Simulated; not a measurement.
Write the native input for the program that does the following.

- Task: band structure
- Functional: PBEsol
- Potentials or basis: built-in PAW
- Cutoff: 420 eV (not typed: the program's choice for these potentials)
- k mesh: 10 × 10 × 10
- Occupations: fermi-dirac, width 0.05 eV
- Spin: no spin polarisation
- Path: [["G", "L", "B1"], ["B", "Z", "G", "X"], ["Q", "F", "P1", "Z"], ["L", "P"]]
- Points for each segment of the path: 14

Crystal: MgO2.

```
Mg O
1.0
     1.60476    0.92651    3.49398
    -1.60476    0.92651    3.49398
     0.00000   -1.85302    3.49398
Mg O
1 2
Direct
  0.00000 0.00000 0.00000
  0.57121 0.57121 0.57121
  0.42879 0.42879 0.42879
```

The cell comes from a database or a generator and needn't be the stable form of this composition.

One way to write it, as run:

input.yaml

```yaml
crystal:
  lattice:
    - [1.604761016, 0.9265092046, 3.4939788749]
    - [-1.604761016, 0.9265092046, 3.4939788749]
    - [0.0, -1.8530184092, 3.4939788749]
  atoms:
    - { symbol: Mg, position: [0.0, 0.0, 0.0] }
    - { symbol: O, position: [0.571214, 0.571214, 0.571214] }
    - { symbol: O, position: [0.428786, 0.428786, 0.428786] }
hamiltonian:
  xc: pbesol
  pseudopotentials: { kind: paw }
kpoints:
  mp_grid: { grid: [10, 10, 10] }
  band_path:
    path:
      - [[0.0, 0.0, 0.0], [0.5, 0.0, 0.0], [0.5, 0.2135445148, -0.2135445148]]
      - [[0.7864554852, 0.5, 0.2135445148], [0.5, 0.5, 0.5], [0.0, 0.0, 0.0], [0.3567722574, 0.0, -0.3567722574]]
      - [[0.6432277426, 0.3567722574, 0.0], [0.5, 0.5, 0.0], [0.6432277426, 0.6432277426, 0.2135445148], [0.5, 0.5, 0.5]]
      - [[0.5, 0.0, 0.0], [0.7864554852, 0.3567722574, 0.3567722574]]
    npoints: 14
scf:
  occupations: { method: fermi_dirac, width: 0.05 }
  n_extra_bands: 7
output:
  forces: true
  stress: true
  eigenvalues: true
  fatbands: true
```

Potentials or basis: built-in PAW.

The run is started by

```console
$ dft run input.yaml --threads 2 --pin off --max-ram 5632MiB --backend cpu --events-out ev --progress --plain --runs-dir out
```

Results of the run:

* Pressure: -4.8 GPa
* Largest force: 0.304 eV/Å
* Band gap on the k mesh: 2.23 eV, direct
* Band gap along the path: 2.23 eV, direct

Caveat: the pressure holds a Pulay correction of +0.9 GPa for the finite cutoff; the PAW data sets come from PBE, with cores solved anew for the run's functional, which leaves a small shift of forces and pressure.

Wall time 2.7 s on 2 threads of AMD EPYC 7R13 Processor (Zen 3), with other jobs on the host, peak memory 0.38 GiB.
